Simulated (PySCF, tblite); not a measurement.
# C6H12SeSi: geometry, infrared bands and NMR shifts

Wanted: the infrared bands and NMR shifts of C6H12SeSi (`C=CC[C@@]1(C)C[SiH2][Se]1`), by calculation.

Programs: tblite 0.8.0 and PySCF 2.14.0, with density-fitted response routines of our own. Each step states its level of theory. These are calculated values for one molecule in the gas phase, unless marked as measured. Atoms count from 0, in the outputs and in this text.

### 1 The starting structure

20 atoms, charge 0, multiplicity 1; geometry from: force field or distance geometry start.

Bonds of the start (Å): C0–C1 1.35, C1–C2 1.49, C2–C3 1.55, C3–C4 1.53, C3–C5 1.56, C5–Si6 1.85, Si6–Se7 2.25, Se7–C3 1.96, C0–H8 1.08, C0–H9 1.08, C1–H10 1.09, C2–H11 1.12, C2–H12 1.10, C4–H13 1.11, C4–H14 1.12, C4–H15 1.11, C5–H16 1.11, C5–H17 1.11, Si6–H18 1.48, Si6–H19 1.46.

### 2 Optimising the geometry with GFN2-xTB

The job: settings as JSON, then the geometry in Å.

```
{"job": {"kind": "relax", "xc": "GFN2-xTB", "basis": "xTB"}, "charge": 0, "multiplicity": 1}
C      2.894100     0.068100     0.306200
C      1.694900     0.400200     0.820800
C      0.652800     1.106700     0.029300
C     -0.422900     0.157600    -0.557000
C      0.181500    -0.860900    -1.530300
C     -1.258700    -0.555200     0.555500
Si    -2.926700     0.113100     0.122300
Se    -1.796600     1.212400    -1.479900
H      3.137800     0.320300    -0.718400
H      3.613300    -0.459000     0.913000
H      1.476200     0.107700     1.852800
H      0.145500     1.850300     0.690100
H      1.107800     1.686800    -0.792800
H     -0.616700    -1.461200    -2.017100
H      0.739600    -0.319000    -2.334100
H      0.869800    -1.554400    -1.003900
H     -1.241900    -1.659200     0.480500
H     -0.982000    -0.238400     1.585300
H     -3.459000     1.016900     1.162900
H     -3.813900    -0.922100    -0.413700
```

Started as:

```
OMP_NUM_THREADS=1 python probes_run.py task.json out
```

One launch serves the whole session: the jobs run in the order shown.

Output:

```text
step      E/eV     max force
  0    -648.80515    1.624
  1    -648.92973    1.370
  2    -648.98569    0.546
  3    -649.00635    0.303
  4    -649.02249    0.353
  5    -649.03161    0.329
  6    -649.04079    0.173
  7    -649.04495    0.143
  8    -649.04791    0.136
  9    -649.05054    0.157
 10    -649.05327    0.120
 11    -649.05527    0.085
 12    -649.05637    0.067
 13    -649.05708    0.060
 14    -649.05775    0.078
 15    -649.05839    0.066
 16    -649.05890    0.052
 17    -649.05925    0.042
 18    -649.05952    0.040
 19    -649.05979    0.039
 20    -649.06006    0.045
 21    -649.06033    0.045
 22    -649.06062    0.038
 23    -649.06097    0.043
 24    -649.06140    0.049
 25    -649.06186    0.057
 26    -649.06229    0.042
 27    -649.06263    0.038
 28    -649.06291    0.036
 29    -649.06316    0.041
 30    -649.06338    0.041
 31    -649.06361    0.041
 32    -649.06388    0.044
 33    -649.06424    0.044
 34    -649.06471    0.064
 35    -649.06526    0.069
 36    -649.06584    0.058
 37    -649.06647    0.070
 38    -649.06716    0.065
 39    -649.06787    0.071
 40    -649.06853    0.061
 41    -649.06911    0.049
 42    -649.06962    0.049
 43    -649.07007    0.058
 44    -649.07048    0.046
 45    -649.07085    0.053
 46    -649.07120    0.064
 47    -649.07158    0.054
 48    -649.07180    0.059
 49    -649.07220    0.059
 50    -649.07246    0.047
 51    -649.07290    0.042
 52    -649.07310    0.038
 53    -649.07345    0.034
 54    -649.07363    0.028
 55    -649.07383    0.038
 56    -649.07409    0.040
 57    -649.07449    0.050
 58    -649.07494    0.054
 59    -649.07535    0.049
 60    -649.07574    0.047
 61    -649.07615    0.047
 62    -649.07656    0.048
 63    -649.07687    0.040
 64    -649.07710    0.037
 65    -649.07733    0.037
 66    -649.07759    0.040
 67    -649.07781    0.051
 68    -649.07804    0.036
 69    -649.07824    0.030
 70    -649.07850    0.032
 71    -649.07868    0.036
 72    -649.07891    0.028
 73    -649.07905    0.021
 74    -649.07918    0.024
 75    -649.07928    0.022
 76    -649.07938    0.020
 77    -649.07947    0.022
 78    -649.07954    0.016
 79    -649.07960    0.016
 80    -649.07964    0.013
 81    -649.07966    0.012
 82    -649.07969    0.012
 83    -649.07972    0.012
 84    -649.07975    0.013
 85    -649.07978    0.012
 86    -649.07981    0.014
 87    -649.07984    0.014
 88    -649.07988    0.015
 89    -649.07992    0.018
 90    -649.07998    0.020
 91    -649.08004    0.022
 92    -649.08009    0.016
 93    -649.08012    0.011
 94    -649.08014    0.012
 95    -649.08016    0.016
 96    -649.08020    0.018
 97    -649.08024    0.021
 98    -649.08029    0.017
 99    -649.08033    0.013
100    -649.08037    0.017
101    -649.08041    0.022
102    -649.08048    0.022
103    -649.08055    0.021
104    -649.08063    0.019
105    -649.08070    0.022
106    -649.08077    0.017
107    -649.08083    0.028
108    -649.08086    0.010
```

Relaxation path: (not every step is listed)

```csv
step,energy from step 0 (eV),largest force (eV/Å)
0,0.0000,1.6240
1,-0.1246,1.3698
2,-0.1805,0.5460
3,-0.2012,0.3033
4,-0.2173,0.3533
5,-0.2265,0.3285
6,-0.2356,0.1735
7,-0.2398,0.1431
8,-0.2428,0.1357
17,-0.2541,0.0421
26,-0.2571,0.0422
35,-0.2601,0.0687
44,-0.2653,0.0456
53,-0.2683,0.0337
62,-0.2714,0.0484
71,-0.2735,0.0359
80,-0.2745,0.0132
89,-0.2748,0.0185
98,-0.2751,0.0174
103,-0.2754,0.0213
104,-0.2755,0.0194
105,-0.2755,0.0223
106,-0.2756,0.0175
107,-0.2757,0.0282
108,-0.2757,0.0099
```

Distances of close pairs at the start and the end, largest changes first:

```csv
bond,before (Å),after (Å),change (Å)
C3–Se7,1.962,2.058,+0.095
C5–Si6,1.848,1.903,+0.054
Si6–Se7,2.248,2.285,+0.038
C4–H14,1.119,1.089,-0.030
C0–C1,1.347,1.319,-0.027
C2–C3,1.550,1.525,-0.024
C3–C5,1.563,1.540,-0.024
C4–H13,1.111,1.089,-0.022
```

The next job starts from the end point, and lists it.

### 3 Harmonic vibrations with GFN2-xTB

The job: settings as JSON, then the geometry in Å.

```
{"job": {"kind": "ir", "xc": "GFN2-xTB", "basis": "xTB"}, "charge": 0, "multiplicity": 1}
C      3.038654     0.175235     0.346851
C      1.769854     0.229430     0.704793
C      0.726418     1.036891    -0.000598
C     -0.423324     0.164058    -0.493250
C      0.054023    -0.876834    -1.486742
C     -1.273073    -0.452344     0.632863
Si    -3.006118     0.083200     0.058944
Se    -1.820228     1.353618    -1.425230
H      3.414114     0.729605    -0.497525
H      3.757757    -0.419173     0.884910
H      1.423134    -0.337130     1.559654
H      0.325994     1.791043     0.685324
H      1.170053     1.558756    -0.852520
H     -0.784856    -1.457690    -1.866154
H      0.551971    -0.398141    -2.328256
H      0.761524    -1.552334    -1.006075
H     -1.102278    -1.524159     0.720197
H     -1.019419    -0.006080     1.594526
H     -3.766606     0.873039     1.021716
H     -3.802742    -0.960309    -0.581918
```

Output:

```text
mode    cm-1     km/mol
  1      38.8      0.56
  2      69.4      0.37
  3      80.5      0.39
  4     157.6      0.81
  5     239.3      0.12
  6     250.9      0.53
  7     264.7      0.11
  8     265.2      4.21
  9     355.9      0.63
 10     376.2     32.90
 11     406.7      2.93
 12     439.1      7.17
 13     457.1     26.69
 14     462.7      0.56
 15     541.3      1.48
 16     595.9    330.12
 17     667.4      2.04
 18     753.4     52.32
 19     754.8    282.36
 20     783.9     79.17
 21     843.5     18.52
 22     894.2     12.49
 23     911.9      4.57
 24     955.5      1.42
 25     983.8      3.44
 26    1019.7     22.75
 27    1029.7     16.95
 28    1066.1     13.90
 29    1083.3     40.46
 30    1167.8      9.57
 31    1196.6      9.46
 32    1236.1     31.38
 33    1255.8      7.48
 34    1274.0      4.35
 35    1310.3     13.27
 36    1403.8     11.08
 37    1415.6      3.94
 38    1463.2      2.59
 39    1471.4      1.08
 40    1484.3      3.03
 41    1489.4      0.62
 42    1716.9     12.13
 43    2268.3    290.75
 44    2283.6    261.64
 45    2934.1     29.97
 46    2968.7     13.12
 47    2981.6     27.92
 48    2996.4      4.09
 49    3002.3     40.01
 50    3019.9     27.73
 51    3024.9      9.24
 52    3052.9     32.29
 53    3099.4     22.35
 54    3124.0     52.56
```

The strongest bands and the atoms that carry them (share of the mass-weighted mode):

```
cm⁻¹  km/mol                        atoms
 596   330.1           H19 47 %, H18 43 %
 753    52.3  C5 29 %, H17 28 %, H16 24 %
 755   282.4           H18 47 %, H19 41 %
 784    79.2  C5 47 %, Si6 24 %, H16 12 %
1083    40.5           H11 23 %, H17 21 %
2268   290.8                     H19 96 %
2284   261.6                     H18 96 %
3124    52.6             H9 53 %, H8 36 %
```

### 4 NMR shieldings: PBE0/pcSseg-1

Same as in step 3 but for these lines:

```diff
@@ -1,2 +1,2 @@
-{"job": {"kind": "ir", "xc": "GFN2-xTB", "basis": "xTB"}, "charge": 0, "multiplicity": 1}
+{"job": {"kind": "nmr", "xc": "PBE0", "basis": "pcSseg-1"}, "charge": 0, "multiplicity": 1}
 C      3.038654     0.175235     0.346851
```

Level: GIAO PBE0/pcSseg-1 NMR shielding, non-relativistic, gas phase.

Output:

```text
coarse grid: 74488 points
cycle   1  E = -2925.8451953498  dE = -1.885e-01  |g| = 7.658e-01  |ddm| = 4.200e+00
cycle   2  E = -2925.8493695930  dE = -4.174e-03  |g| = 5.381e-01  |ddm| = 8.908e-01
cycle   3  E = -2925.9030351785  dE = -5.367e-02  |g| = 1.258e-01  |ddm| = 5.522e-01
cycle   4  E = -2925.9069167733  dE = -3.882e-03  |g| = 3.696e-02  |ddm| = 1.592e-01
cycle   5  E = -2925.9071973274  dE = -2.806e-04  |g| = 1.782e-02  |ddm| = 5.563e-02
cycle   6  E = -2925.9072722398  dE = -7.491e-05  |g| = 1.721e-03  |ddm| = 1.798e-02
cycle   7  E = -2925.9072725108  dE = -2.711e-07  |g| = 1.279e-03  |ddm| = 2.536e-03
final grid: 156712 points
cycle   8  E = -2925.9072230543  dE =  6.148e-07  |g| = 2.157e-03  |ddm| = 4.409e-03
cycle   9  E = -2925.9072206239  dE =  2.430e-06  |g| = 3.758e-03  |ddm| = 4.709e-03
cycle  10  E = -2925.9072242308  dE = -3.607e-06  |g| = 2.293e-04  |ddm| = 3.046e-03
cycle  11  E = -2925.9072242436  dE = -1.276e-08  |g| = 2.965e-05  |ddm| = 2.481e-04
cycle  12  E = -2925.9072242438  dE = -2.310e-10  |g| = 8.596e-06  |ddm| = 4.579e-05
converged SCF energy = -2925.9072242438

GIAO shielding tensors (ppm)
atom      isotropic    diamagn.    paramagn.     s11        s22        s33       span
  0 C       62.896     252.708    -189.811    -50.847     81.428    158.108    208.955
  1 C       44.759     257.181    -212.421    -80.215     47.001    167.493    247.708
  2 C      125.990     246.122    -120.131    106.681    121.330    149.960     43.279
  3 C      123.187     247.993    -124.806    102.148    108.808    158.603     56.455
  4 C      148.774     247.415     -98.642    127.440    145.603    173.279     45.839
  5 C      158.356     251.057     -92.702    131.094    144.890    199.083     67.989
  6 Si     398.291     879.861    -481.570    332.833    403.607    458.432    125.599
  7 Se    1657.060    3003.132   -1346.071    948.900   1376.885   2645.396   1696.496
  8 H       26.267      30.965      -4.699     22.342     25.462     30.995      8.653
  9 H       26.325      28.924      -2.599     23.005     25.227     30.743      7.738
 10 H       25.634      32.996      -7.363     21.832     24.448     30.621      8.789
 11 H       28.273      31.539      -3.266     24.080     29.672     31.068      6.988
 12 H       29.335      33.150      -3.816     25.305     28.816     33.883      8.578
 13 H       29.360      31.517      -2.158     25.643     28.791     33.645      8.002
 14 H       30.307      31.618      -1.311     27.068     27.807     36.047      8.979
 15 H       30.020      31.660      -1.640     24.751     29.389     35.919     11.168
 16 H       30.005      32.033      -2.028     26.064     27.570     36.380     10.316
 17 H       29.299      32.299      -3.000     25.418     28.162     34.317      8.899
 18 H       26.448      28.437      -1.989     22.474     24.267     32.603     10.129
 19 H       26.260      28.729      -2.469     22.459     24.168     32.154      9.694
```

It took 64 s on 1 thread of Arm Neoverse V2, shared host; peak memory 1.1 GiB.

Shifts follow as δ = σ(reference) − σ, with reference shieldings (ppm) from runs at the same level and on the same kind of geometry: 1H TMS 31.72, 13C TMS 186.9, 29Si TMS 349.2, 77Se Me2Se 1758. The references are single molecules in the gas phase. Atoms listed in one row are averaged.

| atoms | environment | σ (ppm) | δ (ppm) |
| --- | --- | --- | --- |
| C1 | alkene CH | 44.8 | 142.2 |
| C0 | terminal =CH2 carbon | 62.9 | 124.0 |
| C3 | fully substituted sp3 carbon bonded to Se | 123.2 | 63.7 |
| C2 | allylic sp3 CH2 | 126.0 | 60.9 |
| C4 | methyl carbon | 148.8 | 38.2 |
| C5 | sp3 CH2 bonded to Si | 158.4 | 28.6 |
| H10 | hydrogen on an alkene CH | 25.63 | 6.08 |
| H19 | hydrogen on a silicon bonded to C, Se, in a 4-membered ring | 26.26 | 5.46 |
| H8 | hydrogen on a terminal =CH2 carbon | 26.27 | 5.45 |
| H9 | hydrogen on a terminal =CH2 carbon | 26.33 | 5.39 |
| H18 | hydrogen on a silicon bonded to C, Se, in a 4-membered ring | 26.45 | 5.27 |
| H11 | hydrogen on an allylic sp3 CH2 | 28.27 | 3.44 |
| H17 | hydrogen on an sp3 CH2 bonded to Si | 29.30 | 2.42 |
| H12 | hydrogen on an allylic sp3 CH2 | 29.33 | 2.38 |
| H13, H14, H15 | hydrogen on a methyl carbon | 29.90 | 1.82 |
| H16 | hydrogen on an sp3 CH2 bonded to Si | 30.00 | 1.71 |
| Si6 | silicon bonded to C, Se, 2 H, in a 4-membered ring | 398.3 | -49.1 |
| Se7 | selenium bonded to C, Si, in a 4-membered ring | 1657 | 101 |

The run also stored atomic charges by several schemes (e):

```csv
atoms,Mulliken,IAO,Hirshfeld,ESP fit
C0,-0.12,-0.32,-0.10,-0.56
C1,-0.25,-0.13,-0.03,0.12
C2,0.00,-0.26,-0.08,-0.41
C3,-0.66,0.01,0.03,0.29
C4,-0.07,-0.41,-0.13,-0.62
C5,-0.37,-0.54,-0.17,-0.74
Si6,0.67,0.66,0.31,0.59
Se7,-0.28,-0.20,-0.08,-0.30
```

Mayer bond orders: C0–C1 1.98, C1–C2 1.03, C2–C3 0.96, C3–C4 0.97, C3–C5 0.93, C5–Si6 0.92, Si6–Se7 0.98, Se7–C3 1.03.

Ring of atoms C3, C5, Si6, Se7: NICS(0) -2.5, NICS(1) -0.1, NICS(1)zz 9.1 ppm (means of both faces).

The fields below are evaluated on a grid from the run's orbitals.

Frontier orbitals at PBE0/pcSseg-1, with the share of their density that lies nearest to each atom:

```
orbital  energy (eV)                                   lies on
   HOMO        -6.35                                  Se7 80 %
   LUMO        -0.52  Se7 32 %; C3 19 %; C0, C1 about 7 % each
```

ELF in a plane through or near 5 of the atoms.

Ten even steps from '0' (0.00) to '9' (1.00):
```
0000000000000000000000000000
0000000000000000000000000000
0000000000000000000000000000
0000000000000000000000000000
0000000000000006500002100000
0000000011330069950015620000
0000011116991079971136630000
0000476337992069975435410000
0003999755581035449512210000
0002899667650036359326861000
0000367678510124445389998100
0000012465103332001399999200
0000001220079855300079997000
0000000000189859960018972000
0000000000035479993000000000
0000000000001149992000000000
0000000000000003520000000000
0000000000000000000000000000
0000000000000000000000000000
0000000000000000000000000000
```
The map spans 12.9 Å across and 9.6 Å up, centred on the molecule. Atoms in the plane (x, y in Å): C5 (1.3, 0.6), H9 (-3.8, 0.5), H13 (0.9, -2.2), H17 (0.9, 1.6), H19 (3.9, -0.6).

On the surface of density 0.002 e/bohr³ the electrostatic potential runs from -1.02 V near Se7 to 1.14 V near H18.

### 5 Summary of results

| quantity | value |
| --- | --- |
| strongest single infrared mode (GFN2-xTB) | 596 cm⁻¹, 330 km/mol |
| zero-point energy (GFN2-xTB) | 99.2 kcal/mol |
| 13C shifts against TMS (PBE0/pcSseg-1) | 142.2, 124.0, 63.7, 60.9, 38.2, 28.6 ppm |
| 1H shifts against TMS (PBE0/pcSseg-1, means over atoms taken as alike) | 6.08, 5.46, 5.45, 5.39, 5.27, 3.44, 2.42, 2.38, 1.82, 1.71 ppm |
| 29Si shifts against TMS (PBE0/pcSseg-1) | -49.1 ppm |
| 77Se shifts against Me2Se (PBE0/pcSseg-1) | 101 ppm |
| surface potential, least and greatest | -1.02 V and 1.14 V |

Relaxing lowered the energy by 0.276 eV in 108 steps; the close pair that moved most is C3–Se7, from 1.962 to 2.058 Å. No mode is imaginary among the 54: a minimum at this level. The strongest single mode, at 596 cm⁻¹, moves mainly H19 and H18. GFN2-xTB is a fitted tight-binding method: band positions and strengths are rough. Its intensities can rank the bands wrongly. C1 (alkene CH) lies farthest downfield among carbon, at 142.2 ppm; an sp2 carbon of a C=C bond. H10 (hydrogen on an alkene CH) lies farthest downfield among hydrogen, at 6.08 ppm; a vinylic proton, deshielded by the sp2 carbon and the C=C anisotropy. At PBE0/pcSseg-1: The widest tensor belongs to Se7: span 1696 ppm, with a paramagnetic part of -1346 ppm. At PBE0/pcSseg-1, counted by nearest atom on the grid, the HOMO lies on Se7 80 %, the LUMO on Se7 32 %; C3 19 %. Spin-orbit coupling is left out, which matters for shieldings and couplings at and beside the heavy atoms.
